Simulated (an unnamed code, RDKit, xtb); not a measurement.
# C4H7BO3S: which of the isomers drawn lies lowest?, part 2 of 2

A sample of isomers of C4H7BO3S is drawn. Aim: find which of them has the lowest free energy at 298.15 K, then its properties. The sample is small against all isomers, and the most stable one of this formula need not be in it.

xtb, the unnamed code and PySCF; isolated molecules. The steps go on from the part before.

## Step 7: Harmonic analysis of the finalists

The lowest few in one piece go on as finalists. In this search the thermal terms come from GFN2-xTB at its own nearest minimum. The first, c558a:

start.xyz

```xyz
16
c558a
C      2.203388     1.092323    -1.506320
C      2.038993    -0.215202    -1.227535
C      1.310663    -0.766588    -0.082000
C      0.461928     0.160347     0.779767
B     -0.805463     2.074883    -0.085980
O     -0.598287     0.731298     0.031098
O      0.065711     2.965940     0.480894
O     -1.879797     2.531397    -0.795553
S      1.437197    -2.360576     0.295526
H      2.803352     1.398908    -2.367780
H      1.772276     1.891244    -0.897839
H      2.515794    -0.966598    -1.864506
H      0.036267    -0.431877     1.601776
H      1.102652     0.948929     1.212599
H     -0.195612     3.880760     0.319052
H     -2.406779     1.806699    -1.155800
```

The run is started by

```sh
$ xtb start.xyz --gfn 2 --ohess tight
```

What it wrote, shortened:

```text
* xtb version 6.7.1
[...]
          :  # basis functions                  49          :
[...]
          :  # electrons                        50          :
[...]
          :  Hamiltonian                  GFN2-xTB          :
[...]
          :  net charge                          0          :
          :  unpaired electrons                  0          :
[...]
   *** convergence criteria satisfied after 13 iterations ***
[...]
   *** GEOMETRY OPTIMIZATION CONVERGED AFTER 11 ITERATIONS ***
[...]
   *** convergence criteria satisfied after 3 iterations ***
[...]
         ::                     SUMMARY                     ::
         :::::::::::::::::::::::::::::::::::::::::::::::::::::
         :: total energy             -28.885649201413 Eh    ::
         :: gradient norm              0.000236852680 Eh/a0 ::
         :: HOMO-LUMO gap              1.079783983311 eV    ::
         ::.................................................::
         :: SCC energy               -29.167555164614 Eh    ::
         :: -> isotropic ES            0.109427778060 Eh    ::
         :: -> anisotropic ES         -0.006853743028 Eh    ::
         :: -> anisotropic XC          0.008383098932 Eh    ::
         :: -> dispersion             -0.012288628287 Eh    ::
         :: repulsion energy           0.281905963201 Eh    ::
         :: add. restraining           0.000000000000 Eh    ::
         :: total charge               0.000000000000 e     ::
         :::::::::::::::::::::::::::::::::::::::::::::::::::::
[...]
        25        2.0000           -0.3608070              -9.8181 (HOMO)
        26                         -0.3211255              -8.7383 (LUMO)
[...]
molecular dipole:
                 x           y           z       tot (Debye)
 q only:       -0.041       1.004      -0.373
   full:       -0.205       1.372      -0.446       3.704
molecular quadrupole (traceless):
[...]
          | TOTAL ENERGY              -28.885649201411 Eh   |
          | TOTAL ENTHALPY            -28.761540704626 Eh   |
          | TOTAL FREE ENERGY         -28.808987497866 Eh   |
          | GRADIENT NORM               0.000236912061 Eh/α |
[...]
```

## Step 8: Zero-point energy and free-energy terms

As xtb prints them, at 298.15 K, with its own treatment of low modes:

```csv
label,SMILES,spin,lowest mode (cm⁻¹),zero-point (kcal/mol),G − E (kcal/mol)
c558a,C=CC(=S)COB(O)O,singlet,30,70.8,48.1
c344a,O=CC1(SB(O)O)CC1,singlet,43,70.7,48.5
c558at,[CH2][CH][C]([S])[CH2][O][B]([OH])[OH] ‡,triplet,26,69.7,46.9
```

‡ marks the bonded skeleton alone, with all bonds drawn single: no Lewis structure was assigned that passes a check against the bond lengths.

## Step 9: Last filter: a higher level

Each finalist gets a single point at CCSD(T)/def2-SVP + MP2/def2-TZVPP - MP2/def2-SVP.

c558a, CCSD(T)/def2-SVP:

input.yaml

```yaml
crystal:
  periodic: [false, false, false]
  atoms:
    - {symbol: C, position_ang: [2.203388, 1.092323, -1.506320]}
    - {symbol: C, position_ang: [2.038993, -0.215202, -1.227535]}
    - {symbol: C, position_ang: [1.310663, -0.766588, -0.082000]}
    - {symbol: C, position_ang: [0.461928, 0.160347, 0.779767]}
    - {symbol: B, position_ang: [-0.805463, 2.074883, -0.085980]}
    - {symbol: O, position_ang: [-0.598287, 0.731298, 0.031098]}
    - {symbol: O, position_ang: [0.065711, 2.965940, 0.480894]}
    - {symbol: O, position_ang: [-1.879797, 2.531397, -0.795553]}
    - {symbol: S, position_ang: [1.437197, -2.360576, 0.295526]}
    - {symbol: H, position_ang: [2.803352, 1.398908, -2.367780]}
    - {symbol: H, position_ang: [1.772276, 1.891244, -0.897839]}
    - {symbol: H, position_ang: [2.515794, -0.966598, -1.864506]}
    - {symbol: H, position_ang: [0.036267, -0.431877, 1.601776]}
    - {symbol: H, position_ang: [1.102652, 0.948929, 1.212599]}
    - {symbol: H, position_ang: [-0.195612, 3.880760, 0.319052]}
    - {symbol: H, position_ang: [-2.406779, 1.806699, -1.155800]}
basis:
  gaussian: {orbitals: def2-SVP}
correlation: {method: ccsd_t, frozen_orbitals: {O: 1, B: 1, C: 1, S: 5, H: 0}}
```

The run is started by

```sh
$ dft run input.yaml --threads 4 --pin off --max-ram 7830MiB --events-out events.jsonl --progress --plain --runs-dir runs
```

What it wrote, shortened:

```text
Warning: RAYON_NUM_THREADS=4 ignored (pool sized by the plan → 4); use --threads N
Functional definition: HF
  name "HF"
[...]
1633 factors; integrals over basis functions are off by at most 1.2e-3 eV
[...]
mean field -21824.66744889 eV, -802.0417354559 hartree, gradient 1.2e-6 eV, S^2 0.000000; 0 other end points of the search recorded, 0 dependent functions left out; unrestricted orbitals would lower it
[...]
13 core orbitals not correlated: weight in the atoms' cores, before any rotation towards them, 1.000 or more for the frozen orbitals, at most 0.000 for the correlated occupied ones
reference -21824.66744889 eV, -802.0417354559 hartree; 25, 25 occupied and 127, 127 virtual orbitals, 1633 factors
second order -35.10125185 eV of doubles, -0.00000000 eV of singles
cycle   1  -35.61603201 eV  change   -5.1e-1 eV  update   1.5e-1
[...]
cycle  13  -36.78498252 eV  change   -1.5e-5 eV  update   1.2e-5
perturbative correction -1.23049137 eV, -0.0452197237 hartree
Total energy: -21862.68292278 eV, -803.4387783535 hartree
```

Run time: 90 s. Hardware: 4 threads of Arm Neoverse V1, shared host; peak memory 1.9 GiB.

## Step 10: c558a at MP2/def2-TZVPP

Changes to input.yaml since step 9:

```diff
@@ -20,3 +20,6 @@
 basis:
-  gaussian: {orbitals: def2-SVP}
-correlation: {method: ccsd_t, frozen_orbitals: {O: 1, B: 1, C: 1, S: 5, H: 0}}
+  gaussian:
+    orbitals: def2-TZVPP
+correlation:
+  method: mp2
+  frozen_orbitals: {O: 1, B: 1, C: 1, S: 5, H: 0}
```

The run is started by

```sh
$ dft run input.yaml --threads 4 --pin off --max-ram 7830MiB --events-out events.jsonl --progress --plain --runs-dir runs
```

What it wrote:

```text
Warning: RAYON_NUM_THREADS=4 ignored (pool sized by the plan → 4); use --threads N
[... 2 set-up lines as earlier in the session ...]
  exchange = exact_x
  correlation = 0
2379 factors; integrals over basis functions are off by at most 1.0e-3 eV
mean field evaluation 1: about -21834.3961 eV, gradient 5.5e1 eV
mean field evaluation 2: about -21834.8754 eV, gradient 5.5e1 eV
mean field evaluation 4: about -21841.2097 eV, gradient 5.2e0 eV
mean field evaluation 8: about -21841.3124 eV, gradient 3.5e-1 eV
mean field evaluation 16: about -21823.4967 eV, gradient 6.6e1 eV
mean field -21841.31304853 eV, -802.6534499598 hartree, gradient 7.8e-6 eV, S^2 0.000000; 1 other end points of the search recorded, 0 dependent functions left out; unrestricted orbitals would lower it
13 core orbitals not correlated: weight in the atoms' cores, before any rotation towards them, 1.000 or more for the frozen orbitals, at most 0.000 for the correlated occupied ones
reference -21841.31304853 eV, -802.6534499598 hartree; 25, 25 occupied and 350, 350 virtual orbitals, 2379 factors
second order -44.00991951 eV of doubles, -0.00000000 eV of singles
Total energy: -21885.32296804 eV, -804.2707846709 hartree
```

Wall time 20 s (4 threads of Arm Neoverse V1, shared host); peak memory 1.7 GiB.

## Step 11: c344a at CCSD(T)/def2-SVP

input.yaml

```yaml
crystal:
  periodic: [false, false, false]
  atoms:
    - symbol: C
      position_ang: [-0.498413, -1.428259, -0.641938]
    - symbol: C
      position_ang: [-0.165772, -0.507658, 0.473235]
    - symbol: C
      position_ang: [0.688155, 0.696211, 0.027954]
    - symbol: C
      position_ang: [-0.745321, 0.898772, 0.357568]
    - symbol: B
      position_ang: [1.308679, -2.429207, 2.166611]
    - symbol: O
      position_ang: [-0.341840, -2.630922, -0.662190]
    - symbol: O
      position_ang: [1.929347, -2.573399, 3.368610]
    - symbol: O
      position_ang: [1.607245, -3.218831, 1.116502]
    - symbol: S
      position_ang: [-0.012487, -1.110576, 2.178865]
    - symbol: H
      position_ang: [-0.899321, -0.910881, -1.551128]
    - symbol: H
      position_ang: [2.502590, -3.352858, 3.371753]
    - symbol: H
      position_ang: [0.932142, -3.171658, 0.406604]
    - symbol: H
      position_ang: [1.446226, 1.005963, 0.750893]
    - symbol: H
      position_ang: [1.004002, 0.741168, -1.019227]
    - symbol: H
      position_ang: [-1.452928, 1.084413, -0.456675]
    - symbol: H
      position_ang: [-1.002210, 1.380223, 1.304104]
basis:
  gaussian: {orbitals: def2-SVP}
total_charge: 0
correlation: {method: ccsd_t, frozen_orbitals: {O: 1, B: 1, C: 1, S: 5, H: 0}}
```

The run is started by

```sh
$ dft run input.yaml --threads 4 --pin off --max-ram 7830MiB --events-out events.jsonl --progress --plain --runs-dir runs
```

What it wrote, shortened:

```text
Warning: RAYON_NUM_THREADS=4 ignored (pool sized by the plan → 4); use --threads N
[... 2 set-up lines as earlier in the session ...]
[...]
1631 factors; integrals over basis functions are off by at most 1.5e-3 eV
[...]
mean field -21824.09807601 eV, -802.0208113883 hartree, gradient 7.4e-6 eV, S^2 0.000000; 0 other end points of the search recorded, 0 dependent functions left out
13 core orbitals not correlated: weight in the atoms' cores, before any rotation towards them, 1.000 or more for the frozen orbitals, at most 0.000 for the correlated occupied ones
reference -21824.09807601 eV, -802.0208113883 hartree; 25, 25 occupied and 127, 127 virtual orbitals, 1631 factors
second order -35.43965355 eV of doubles, -0.00000000 eV of singles
cycle   1  -35.80606331 eV  change   -3.7e-1 eV  update   1.5e-1
[...]
cycle  10  -36.94706839 eV  change   -2.0e-5 eV  update   4.0e-5
perturbative correction -1.22354626 eV, -0.0449644958 hartree
Total energy: -21862.26869066 eV, -803.4235556040 hartree
```

It took 81 s on 4 threads of Arm Neoverse V1, shared host; peak memory 1.9 GiB.

For c558a the log finds that unrestricted Hartree-Fock orbitals lie lower, a sign to watch the closed-shell reference there.

## Step 12: Putting it together

Energies in kcal/mol from c558a; G adds the thermal terms to the CCSD(T)/def2-SVP + MP2/def2-TZVPP - MP2/def2-SVP energy. The columns left of the relaxed level are at the tight-binding geometries.

```csv
label,SMILES,spin,r2SCAN-D4/def2-SVP,B3LYP/def2-SVP,HF/def2-SVP,MP2/def2-SVP,CCSD(T)/def2-SVP + MP2/def2-TZVPP - MP2/def2-SVP,G,share at equilibrium,T1
c558a,C=CC(=S)COB(O)O,singlet,0.0,0.0,0.0,0.0,0.0,0.0,100.0 %,0.015
c344a,O=CC1(SB(O)O)CC1,singlet,6.1,10.6,13.1,5.3,11.5,12.0,< 0.1 %,0.014
c558at,[CH2][CH][C]([S])[CH2][O][B]([OH])[OH] ‡,triplet,36.8,35.2,12.3,48.6,42.2,41.0,< 0.1 %,0.023
```

‡ marks the bonded skeleton alone, with all bonds drawn single: no Lewis structure was assigned that passes a check against the bond lengths.

Lowest found: c558a, `C=CC(=S)COB(O)O`, a singlet. Bond lengths: C1–C2 1.347 Å, C2–C3 1.465 Å, C3–C4 1.524 Å, C4–O6 1.418 Å, B5–O6 1.364 Å, B5–O7 1.369 Å, B5–O8 1.366 Å, C3–S9 1.643 Å, C1–H10 1.094 Å, C1–H11 1.093 Å, C2–H12 1.094 Å, C4–H13 1.099 Å, C4–H14 1.104 Å, O7–H15 0.965 Å, O8–H16 0.966 Å. Some angles: C1–C2–C3 126.0°, C2–C3–C4 119.3°, C2–C3–S9 120.4°, C4–C3–S9 120.2°, C3–C4–O6 111.3°, C4–O6–B5 123.7°, O6–B5–O7 120.6°, O6–B5–O8 119.5°, O7–B5–O8 119.9°, C1–C2–H12 119.5°.

```xyz
16

C     2.2034    1.0923   -1.5063
C     2.0390   -0.2152   -1.2275
C     1.3107   -0.7666   -0.0820
C     0.4619    0.1603    0.7798
B    -0.8055    2.0749   -0.0860
O    -0.5983    0.7313    0.0311
O     0.0657    2.9659    0.4809
O    -1.8798    2.5314   -0.7956
S     1.4372   -2.3606    0.2955
H     2.8034    1.3989   -2.3678
H     1.7723    1.8912   -0.8978
H     2.5158   -0.9666   -1.8645
H     0.0363   -0.4319    1.6018
H     1.1027    0.9489    1.2126
H    -0.1956    3.8808    0.3191
H    -2.4068    1.8067   -1.1558
```

## Step 13: Results

What follows sums up all 2 parts.

| quantity | value |
| --- | --- |
| lowest structure found | C=CC(=S)COB(O)O, singlet |
| next finalist | O=CC1(SB(O)O)CC1, singlet, 12.0 kcal/mol higher in G |
| share at equilibrium, among the finalists | 100.0 % |
| funnel | 19 starts, 16 minima at GFN2-xTB, 8 screening runs, 3 relaxed, 3 ranked |

**Reading.** The search ends on `C=CC(=S)COB(O)O`. The margin of 12.0 kcal/mol over the next finalist is beyond the usual error of the last level; it says nothing of structures that weren't ranked. r2SCAN-D4/def2-SVP, B3LYP/def2-SVP, HF/def2-SVP and MP2/def2-SVP already put its bonding pattern lowest among the structures in one piece. 3 minima inside the window were never screened. Lowest found is not proven lowest: the search is finite, and each finalist counts with one conformer. Only 6 drawn patterns were tried, so whole families of isomers are missing, and the result ranks this sample alone.
